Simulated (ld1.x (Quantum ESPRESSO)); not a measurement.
# A TM potential for F, from input to tests, part 2 of 2

Task: generate the file, and judge it by its errors in other configurations, its logarithmic derivatives, its ghosts and its cutoff.

ld1.x (Quantum ESPRESSO) 7.5; LDA (PW92), scalar-relativistic. The steps go on from the part before.

### 3 Transferability test

F.test.in reads:

```
 &input
   title='F', zed=9., rel=1, dft='PW', iswitch=2,
   config='[He] 2s2 2p5'
 /
 &test
   file_pseudo='F.UPF', nconf=10,
   configts(1)='2s2 2p5',
   configts(2)='2s2 2p4',
   configts(3)='2s2 2p3',
   configts(4)='2s2 2p2',
   configts(5)='2s1 2p6',
   configts(6)='2s2 2p1',
   configts(7)='2s1 2p5',
   configts(8)='2s2 2p5.3',
   configts(9)='2s2 2p5', lsdts(9)=1,
   configts(10)='2s2 2p4', lsdts(10)=1
 /
```

On the command line:

```console
$ ld1.x < F.test.in > F.test.out
```

F.test.out, the pseudopotential blocks, each with the warnings that came before it:

```text
     ---------------------- Testing the pseudopotential ----------------------

     F
     scalar relativistic calculation

     atomic number is  9.00   valence charge is  7.00
     dft =PW   lsd =0 sic =0 latt =0  beta=0.20 tr2=1.0E-14
     mesh =1105 r(mesh) =  99.76081 xmin = -7.00 dx = 0.01250

     n l     nl             e AE (Ry)        e PS (Ry)    De AE-PS (Ry)
     1 0     2S   1( 2.00)       -2.17916       -2.17919        0.00003
     2 1     2P   1( 5.00)       -0.83019       -0.83019        0.00000

     eps = 5.8E-15  iter = 25

     Etot =    -198.377594 Ry,     -99.188797 Ha,   -2699.064669 eV
     Etotps =   -46.546719 Ry,     -23.273359 Ha,    -633.300370 eV

     Ekin =      28.516958 Ry,      14.258479 Ha,     387.992977 eV
     Encl =    -111.557129 Ry,     -55.778564 Ha,   -1517.812057 eV
     Ehrt =      40.420019 Ry,      20.210009 Ha,     549.942369 eV
     Ecxc =      -8.761593 Ry,      -4.380796 Ha,    -119.207545 eV
     (Ecc =      -0.165448 Ry,      -0.082724 Ha,      -2.251029 eV)
     Epseu=       4.835026 Ry,       2.417513 Ha,      65.783886 eV

     ---------------------- End of pseudopotential test ----------------------

     Warning: n=1, l=0 expected 0 nodes, found 1
     ---------------------- Testing the pseudopotential ----------------------

     F
     scalar relativistic calculation

     atomic number is  9.00   valence charge is  7.00
     dft =PW   lsd =0 sic =0 latt =0  beta=0.20 tr2=1.0E-14
     mesh =1105 r(mesh) =  99.76081 xmin = -7.00 dx = 0.01250

     n l     nl             e AE (Ry)        e PS (Ry)    De AE-PS (Ry)
     1 0     2S   1( 2.00)       -3.46006       -3.47542        0.01536  !
     2 1     2P   1( 4.00)       -2.09172       -2.08339       -0.00834  !

     eps = 6.6E-15  iter = 13

     Etot =    -196.940115 Ry,     -98.470057 Ha,   -2679.506764 eV
     Etotps =   -45.110400 Ry,     -22.555200 Ha,    -613.758265 eV
     dEtot_ae =       1.437480 Ry
     dEtot_ps =       1.436318 Ry,   Delta E=       0.001161 Ry

     Ekin =      26.285919 Ry,      13.142959 Ha,     357.638144 eV
     Encl =    -100.770285 Ry,     -50.385142 Ha,   -1371.049571 eV
     Ehrt =      31.878226 Ry,      15.939113 Ha,     433.725356 eV
     Ecxc =      -7.695550 Ry,      -3.847775 Ha,    -104.703294 eV
     (Ecc =      -0.165448 Ry,      -0.082724 Ha,      -2.251029 eV)
     Epseu=       5.191290 Ry,       2.595645 Ha,      70.631101 eV

     ---------------------- End of pseudopotential test ----------------------

     ---------------------- Testing the pseudopotential ----------------------

     F
     scalar relativistic calculation

     atomic number is  9.00   valence charge is  7.00
     dft =PW   lsd =0 sic =0 latt =0  beta=0.20 tr2=1.0E-14
     mesh =1105 r(mesh) =  99.76081 xmin = -7.00 dx = 0.01250

     n l     nl             e AE (Ry)        e PS (Ry)    De AE-PS (Ry)
     1 0     2S   1( 2.00)       -4.96952       -4.97164        0.00212
     2 1     2P   1( 3.00)       -3.61028       -3.54033       -0.06995  !

     eps = 2.3E-15  iter =  9

     Etot =    -194.109079 Ry,     -97.054540 Ha,   -2640.988564 eV
     Etotps =   -42.312548 Ry,     -21.156274 Ha,    -575.691537 eV
     dEtot_ae =       4.268515 Ry
     dEtot_ps =       4.234171 Ry,   Delta E=       0.034344 Ry

     Ekin =      22.805507 Ry,      11.402754 Ha,     310.284731 eV
     Encl =     -87.714858 Ry,     -43.857429 Ha,   -1193.421447 eV
     Ehrt =      23.413039 Ry,      11.706520 Ha,     318.550626 eV
     Ecxc =      -6.444325 Ry,      -3.222163 Ha,     -87.679509 eV
     (Ecc =      -0.165448 Ry,      -0.082724 Ha,      -2.251029 eV)
     Epseu=       5.628090 Ry,       2.814045 Ha,      76.574063 eV

     ---------------------- End of pseudopotential test ----------------------

     ---------------------- Testing the pseudopotential ----------------------

     F
     scalar relativistic calculation

     atomic number is  9.00   valence charge is  7.00
     dft =PW   lsd =0 sic =0 latt =0  beta=0.20 tr2=1.0E-14
     mesh =1105 r(mesh) =  99.76081 xmin = -7.00 dx = 0.01250

     n l     nl             e AE (Ry)        e PS (Ry)    De AE-PS (Ry)
     1 0     2S   1( 2.00)       -6.67111       -6.61035       -0.06076  !
     2 1     2P   1( 2.00)       -5.35437       -5.14061       -0.21376  !

     eps = 1.5E-17  iter =  9

     Etot =    -189.644761 Ry,     -94.822381 Ha,   -2580.248426 eV
     Etotps =   -37.982164 Ry,     -18.991082 Ha,    -516.773667 eV
     dEtot_ae =       8.732833 Ry
     dEtot_ps =       8.564555 Ry,   Delta E=       0.168278 Ry

     Ekin =      18.216900 Ry,       9.108450 Ha,     247.853545 eV
     Encl =     -72.940860 Ry,     -36.470430 Ha,    -992.410958 eV
     Ehrt =      15.730599 Ry,       7.865299 Ha,     214.025702 eV
     Ecxc =      -5.101133 Ry,      -2.550567 Ha,     -69.404453 eV
     (Ecc =      -0.165448 Ry,      -0.082724 Ha,      -2.251029 eV)
     Epseu=       6.112331 Ry,       3.056165 Ha,      83.162497 eV

     ---------------------- End of pseudopotential test ----------------------

     ---------------------- Testing the pseudopotential ----------------------

     F
     scalar relativistic calculation

     atomic number is  9.00   valence charge is  7.00
     dft =PW   lsd =0 sic =0 latt =0  beta=0.20 tr2=1.0E-14
     mesh =1105 r(mesh) =  99.76081 xmin = -7.00 dx = 0.01250

     n l     nl             e AE (Ry)        e PS (Ry)    De AE-PS (Ry)
     1 0     2S   1( 1.00)       -2.21471       -2.22931        0.01460  !
     2 1     2P   1( 6.00)       -0.86015       -0.87379        0.01364  !

     eps = 7.9E-15  iter = 26

     Etot =    -197.025824 Ry,     -98.512912 Ha,   -2680.672904 eV
     Etotps =   -45.194430 Ry,     -22.597215 Ha,    -614.901548 eV
     dEtot_ae =       1.351770 Ry
     dEtot_ps =       1.352288 Ry,   Delta E=      -0.000519 Ry

     Ekin =      31.728584 Ry,      15.864292 Ha,     431.689383 eV
     Encl =    -110.761469 Ry,     -55.380734 Ha,   -1506.986557 eV
     Ehrt =      40.090119 Ry,      20.045060 Ha,     545.453860 eV
     Ecxc =      -8.699530 Ry,      -4.349765 Ha,    -118.363137 eV
     (Ecc =      -0.165448 Ry,      -0.082724 Ha,      -2.251029 eV)
     Epseu=       2.447865 Ry,       1.223933 Ha,      33.304903 eV

     ---------------------- End of pseudopotential test ----------------------

     ---------------------- Testing the pseudopotential ----------------------

     F
     scalar relativistic calculation

     atomic number is  9.00   valence charge is  7.00
     dft =PW   lsd =0 sic =0 latt =0  beta=0.20 tr2=1.0E-14
     mesh =1105 r(mesh) =  99.76081 xmin = -7.00 dx = 0.01250

     n l     nl             e AE (Ry)        e PS (Ry)    De AE-PS (Ry)
     1 0     2S   1( 2.00)       -8.54051       -8.35482       -0.18569  !
     2 1     2P   1( 1.00)       -7.30165       -6.84378       -0.45787  !

     eps = 2.2E-16  iter =  7

     Etot =    -183.332949 Ry,     -91.666474 Ha,   -2494.371840 eV
     Etotps =   -31.997078 Ry,     -15.998539 Ha,    -435.342429 eV
     dEtot_ae =      15.044645 Ry
     dEtot_ps =      14.549640 Ry,   Delta E=       0.495005 Ry

     Ekin =      12.631739 Ry,       6.315869 Ha,     171.863560 eV
     Encl =     -56.797553 Ry,     -28.398776 Ha,    -772.770073 eV
     Ehrt =       9.275611 Ry,       4.637805 Ha,     126.201115 eV
     Ecxc =      -3.736086 Ry,      -1.868043 Ha,     -50.832041 eV
     (Ecc =      -0.165448 Ry,      -0.082724 Ha,      -2.251029 eV)
     Epseu=       6.629211 Ry,       3.314605 Ha,      90.195010 eV

     ---------------------- End of pseudopotential test ----------------------

     ---------------------- Testing the pseudopotential ----------------------

     F
     scalar relativistic calculation

     atomic number is  9.00   valence charge is  7.00
     dft =PW   lsd =0 sic =0 latt =0  beta=0.20 tr2=1.0E-14
     mesh =1105 r(mesh) =  99.76081 xmin = -7.00 dx = 0.01250

     n l     nl             e AE (Ry)        e PS (Ry)    De AE-PS (Ry)
     1 0     2S   1( 1.00)       -3.47299       -3.52051        0.04752  !
     2 1     2P   1( 5.00)       -2.09887       -2.12371        0.02484  !

     eps = 4.3E-16  iter = 12

     Etot =    -195.568878 Ry,     -97.784439 Ha,   -2660.850136 eV
     Etotps =   -43.715979 Ry,     -21.857989 Ha,    -594.786190 eV
     dEtot_ae =       2.808716 Ry
     dEtot_ps =       2.830740 Ry,   Delta E=      -0.022024 Ry

     Ekin =      29.722466 Ry,      14.861233 Ha,     404.394755 eV
     Encl =    -100.036646 Ry,     -50.018323 Ha,   -1361.067901 eV
     Ehrt =      31.617407 Ry,      15.808704 Ha,     430.176739 eV
     Ecxc =      -7.641725 Ry,      -3.820862 Ha,    -103.970963 eV
     (Ecc =      -0.165448 Ry,      -0.082724 Ha,      -2.251029 eV)
     Epseu=       2.622518 Ry,       1.311259 Ha,      35.681181 eV

     ---------------------- End of pseudopotential test ----------------------

     ---------------------- Testing the pseudopotential ----------------------

     F
     scalar relativistic calculation

     atomic number is  9.00   valence charge is  7.00
     dft =PW   lsd =0 sic =0 latt =0  beta=0.20 tr2=1.0E-14
     mesh =1105 r(mesh) =  99.76081 xmin = -7.00 dx = 0.01250

     n l     nl             e AE (Ry)        e PS (Ry)    De AE-PS (Ry)
     1 0     2S   1( 2.00)       -1.84976       -1.84412       -0.00565  !
     2 1     2P   1( 5.30)       -0.51071       -0.50861       -0.00210

     eps = 9.8E-15  iter = 24

     Etot =    -198.577940 Ry,     -99.288970 Ha,   -2701.790515 eV
     Etotps =   -46.746784 Ry,     -23.373392 Ha,    -636.022392 eV
     dEtot_ae =      -0.200346 Ry
     dEtot_ps =      -0.200065 Ry,   Delta E=      -0.000281 Ry

     Ekin =      28.920435 Ry,      14.460217 Ha,     393.482562 eV
     Encl =    -114.222206 Ry,     -57.111103 Ha,   -1554.072283 eV
     Ehrt =      42.827095 Ry,      21.413547 Ha,     582.692309 eV
     Ecxc =      -9.025197 Ry,      -4.512599 Ha,    -122.794066 eV
     (Ecc =      -0.165448 Ry,      -0.082724 Ha,      -2.251029 eV)
     Epseu=       4.753090 Ry,       2.376545 Ha,      64.669087 eV

     ---------------------- End of pseudopotential test ----------------------

     ---------------------- Testing the pseudopotential ----------------------

     F
     scalar relativistic calculation

     atomic number is  9.00   valence charge is  7.00
     dft =PW   lsd =1 sic =0 latt =0  beta=0.20 tr2=1.0E-14
     mesh =1105 r(mesh) =  99.76081 xmin = -7.00 dx = 0.01250

     n l     nl             e AE (Ry)        e PS (Ry)    De AE-PS (Ry)
     1 0     2S   1( 1.00)       -2.23352       -2.23523        0.00171
     2 1     2P   1( 3.00)       -0.88314       -0.88176       -0.00138
     1 0     2S   2( 1.00)       -2.11374       -2.11259       -0.00116
     2 1     2P   2( 2.00)       -0.76702       -0.76936        0.00234

     eps = 9.8E-15  iter = 27

     Etot =    -198.406610 Ry,     -99.203305 Ha,   -2699.459451 eV
     Etotps =   -46.574790 Ry,     -23.287395 Ha,    -633.682300 eV
     dEtot_ae =      -0.029016 Ry
     dEtot_ps =      -0.028071 Ry,   Delta E=      -0.000945 Ry

     Ekin =      28.545548 Ry,      14.272774 Ha,     388.381970 eV
     Encl =    -111.594213 Ry,     -55.797106 Ha,   -1518.316611 eV
     Ehrt =      40.438297 Ry,      20.219149 Ha,     550.191060 eV
     Ecxc =      -8.794997 Ry,      -4.397498 Ha,    -119.662027 eV
     (Ecc =      -0.165448 Ry,      -0.082724 Ha,      -2.251029 eV)
     Epseu=       4.830574 Ry,       2.415287 Ha,      65.723308 eV

     ---------------------- End of pseudopotential test ----------------------

     ---------------------- Testing the pseudopotential ----------------------

     F
     scalar relativistic calculation

     atomic number is  9.00   valence charge is  7.00
     dft =PW   lsd =1 sic =0 latt =0  beta=0.20 tr2=1.0E-14
     mesh =1105 r(mesh) =  99.76081 xmin = -7.00 dx = 0.01250

     n l     nl             e AE (Ry)        e PS (Ry)    De AE-PS (Ry)
     1 0     2S   1( 1.00)       -3.57113       -3.59209        0.02095  !
     2 1     2P   1( 3.00)       -2.20563       -2.19491       -0.01072  !
     1 0     2S   2( 1.00)       -3.29539       -3.30940        0.01401  !
     2 1     2P   2( 1.00)       -1.92429       -1.92601        0.00171

     eps = 4.2E-15  iter = 15

     Etot =    -197.080076 Ry,     -98.540038 Ha,   -2681.411028 eV
     Etotps =   -45.243888 Ry,     -22.621944 Ha,    -615.574449 eV
     dEtot_ae =       1.297519 Ry
     dEtot_ps =       1.302831 Ry,   Delta E=      -0.005312 Ry

     Ekin =      26.406702 Ry,      13.203351 Ha,     359.281490 eV
     Encl =    -100.919381 Ry,     -50.459690 Ha,   -1373.078123 eV
     Ehrt =      31.942057 Ry,      15.971028 Ha,     434.593819 eV
     Ecxc =      -7.847584 Ry,      -3.923792 Ha,    -106.771822 eV
     (Ecc =      -0.165448 Ry,      -0.082724 Ha,      -2.251029 eV)
     Epseu=       5.174318 Ry,       2.587159 Ha,      70.400187 eV

     ---------------------- End of pseudopotential test ----------------------
```

Energies count from the reference configuration 2s2 2p5; the error is all-electron less pseudo. Spin-polarised rows fill open shells by Hund's rule and count from the unpolarised reference. A star marks tests that logged a warning.

```csv
valence configuration,charge,ΔE all-electron (eV),error AE − PS (meV)
2s2 2p4 *,+1,19.558,+16
2s2 2p3,+2,58.076,+467
2s2 2p2,+3,118.816,+2290
2s1 2p6,0,18.392,-7.1
2s2 2p1,+4,204.693,+6735
2s1 2p5,+1,38.215,-300
2s2 2p5.3,-0.3,-2.726,-3.8
2s2 2p5 (spin-polarised),0,-0.395,-13
2s2 2p4 (spin-polarised),+1,17.654,-72
```

### 4 Scattering by logarithmic derivatives

Taken from the files of the generation run. The phase is arctan(r·u′/u) with u = r·R, unwrapped, with energies in Ry. A pole is an energy at which the radial function vanishes at the test radius. The pseudo phase is shifted by a multiple of π to meet the all-electron one at the reference energy. Levels narrower than the energy grid can be missing from the poles. The last column is the largest difference on the grid between −1 and +1 Ry.

| channel | radius (bohr) | reference (Ry) | poles AE | poles PS | window around the reference with phases within 0.05 rad (Ry) | largest difference near zero (rad) |
| --- | --- | --- | --- | --- | --- | --- |
| s | 2.06 | -2.18 | -1.91 | -1.90 | below 0.3 | 0.089 |
| p | 2.06 | -0.83 | -0.47 | -0.45 | below 0.6 | 0.060 |

Phases (rad) along the scan:

| E (Ry) | s AE | s PS | p AE | p PS |
| --- | --- | --- | --- | --- |
| -4.00 | 1.280 | 1.285 | 1.319 | 1.324 |
| -3.52 | 1.237 | 1.244 | 1.300 | 1.305 |
| -3.04 | 1.148 | 1.158 | 1.274 | 1.281 |
| -2.56 | 0.754 | 0.776 | 1.237 | 1.246 |
| -2.08 | -1.407 | -1.406 | 1.176 | 1.189 |
| -1.60 | -1.696 | -1.688 | 1.042 | 1.061 |
| -1.12 | -1.790 | -1.776 | 0.376 | 0.407 |
| -0.64 | -1.856 | -1.835 | -1.422 | -1.416 |
| -0.16 | -1.924 | -1.891 | -1.706 | -1.686 |
| 0.32 | -2.010 | -1.958 | -1.825 | -1.789 |
| 0.80 | -2.136 | -2.047 | -1.926 | -1.866 |
| 1.28 | -2.350 | -2.184 | -2.051 | -1.946 |
| 1.76 | -2.752 | -2.419 | -2.251 | -2.047 |
| 2.24 | -3.393 | -2.856 | -2.635 | -2.199 |
| 2.72 | -3.939 | -3.494 | -3.318 | -2.456 |
| 3.20 | -4.235 | -3.992 | -3.935 | -2.914 |
| 3.68 | -4.397 | -4.264 | -4.253 | -3.526 |
| 4.16 | -4.495 | -4.416 | -4.418 | -3.981 |
| 4.64 | -4.562 | -4.512 | -4.517 | -4.235 |

### 5 Cutoff and ghost test in a Bessel basis

A separate test, outside the generator: the pseudo-atom's Hamiltonian at the reference potential is diagonalised in spherical Bessel functions j_l(qr) that vanish at 20 bohr, with q² up to the cutoff.

All-electron valence levels (Ry): 2s -2.1792, 2p -0.8302. The lowest levels of each channel (Ry) by cutoff; the last column sums, over occupied levels, occupation times the distance from the level at 400 Ry. A positive value at high cutoff is not a bound level.

| cutoff (Ry) | s #1 | p #1 | d #1 | f #1 | Σ f·Δε (mRy) |
| --- | --- | --- | --- | --- | --- |
| 8 | -1.9020 | 0.0065 | 0.0809 | 0.1213 | 4737.3 |
| 18 | -1.9993 | -0.4425 | 0.0809 | 0.1213 | 2297.3 |
| 35 | -2.0402 | -0.8151 | 0.0809 | 0.1213 | 352.9 |
| 55 | -2.1246 | -0.8298 | 0.0809 | 0.1213 | 110.3 |
| 80 | -2.1639 | -0.8300 | 0.0809 | 0.1213 | 30.7 |
| 120 | -2.1722 | -0.8302 | 0.0809 | 0.1213 | 13.5 |
| 180 | -2.1751 | -0.8302 | 0.0809 | 0.1213 | 7.6 |
| 200 | -2.1766 | -0.8302 | 0.0809 | 0.1213 | 4.5 |
| 260 | -2.1786 | -0.8302 | 0.0809 | 0.1213 | 0.7 |
| 350 | -2.1788 | -0.8302 | 0.0809 | 0.1213 | 0.3 |
| 400 | -2.1789 | -0.8302 | 0.0809 | 0.1213 | 0.0 |

The sum stays within 10 mRy from 180 Ry and within 1 mRy from 260 Ry. The sum leaves out empty levels, which can need more. Ghost test: no level below the all-electron spectrum of its channel (s, p, d, f tested).

### 6 Outcome

The summary covers parts 1 to 2.

| quantity | value |
| --- | --- |
| cutoffs for 10 and 1 mRy, occupied levels | 180 Ry and 260 Ry |
| bound ghosts | none found |
| largest test error (AE − PS), unpolarised tests | +6735 meV, for 2s2 2p1 |
| largest phase difference near zero energy, channels read | 0.089 rad |

In words: By total energies transferability is poor: the largest error is 6735 meV on 204.7 eV, for 2s2 2p1. That test lies far up in energy; among those under 40 eV, nearer to bonding, the largest error is 300 meV. It counts as very hard, with 180 Ry needed at the looser tolerance. The slowest occupied level is 2s: taken alone it needs 230 Ry to come within 1 mRy, against 50 Ry for 2p. No bound ghost shows below the valence levels. Of the channels read, s scatters worst near zero energy, by up to 0.09 rad.

Time and hardware: the calculation behind this took 1.1 s on one thread of Arm Neoverse V1. The machine was shared, so the time is rough.
